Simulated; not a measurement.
# HfRh3: the cost of one run

Method: DFT PBE, scalar-relativistic, plane waves, PAW.

1 further run of the same task is left out (it didn't finish).

## 1. The starting structure

The structure is cubic, space group Pm-3m (No. 221). Conventional cell: a = 3.911 Å, b = 3.911 Å, c = 3.911 Å, α = 90.00°, β = 90.00°, γ = 90.00°. Hf (site symmetry m-3m) is surrounded by 12 Rh at 2.77 Å. Rh (site symmetry 4/mmm) is surrounded by 4 Hf at 2.77 Å and 8 Rh at 2.77 Å.

Structure file:

```cif
data_structure
_symmetry_space_group_name_H-M 'P 1'
_symmetry_Int_Tables_number 1
_cell_length_a 3.9110
_cell_length_b 3.9110
_cell_length_c 3.9110
_cell_angle_alpha 90.000
_cell_angle_beta 90.000
_cell_angle_gamma 90.000
_cell_volume 59.82
loop_
_atom_site_label
_atom_site_type_symbol
_atom_site_fract_x
_atom_site_fract_y
_atom_site_fract_z
_atom_site_occupancy
Hf1 Hf 0.00000 0.00000 0.00000 1
Rh1 Rh 0.00000 0.50000 0.50000 1
Rh2 Rh 0.50000 0.00000 0.50000 1
Rh3 Rh 0.50000 0.50000 0.00000 1
```

This is candidate A: structure reported for this formula (Pm-3m, No. 221).

(A quick probe on a coarse mesh, which set the mesh and smearing, is not shown.)

## 3. Coarse relaxation (candidate A)

File input.yaml:

```yaml
crystal:
  lattice:
    - [3.911, 0.0, 0.0]
    - [0.0, 3.911, 0.0]
    - [0.0, 0.0, 3.911]
  atoms:
    - { symbol: Hf, position: [0.0, 0.0, 0.0] }
    - { symbol: Rh, position: [0.0, 0.5, 0.5] }
    - { symbol: Rh, position: [0.5, 0.0, 0.5] }
    - { symbol: Rh, position: [0.5, 0.5, 0.0] }
basis:
  ecutwfc: 420
kpoints:
  mp_grid: { grid: [4, 4, 4] }
hamiltonian:
  xc: pbe
scf:
  occupations: { method: gaussian, width: 0.1 }
  lower_state_search: "off"
output:
  forces: true
  stress: true
  eigenvalues: true
relax:
  adjacent_minimum: "off"
  f_tol: 0.04
  max_steps: 70
  cell: { stress_tol: 0.4 }
```

Run with:

```
dft run input.yaml --threads 1 --pin off --max-ram 2560MiB --backend cpu --events-out ev --progress --plain --runs-dir out
```

Q: Estimate wall time and peak memory on 1 thread of Intel Xeon 6975P-C (Granite Rapids), shared host.

About 5.7 s, with a peak of 0.39 GiB.
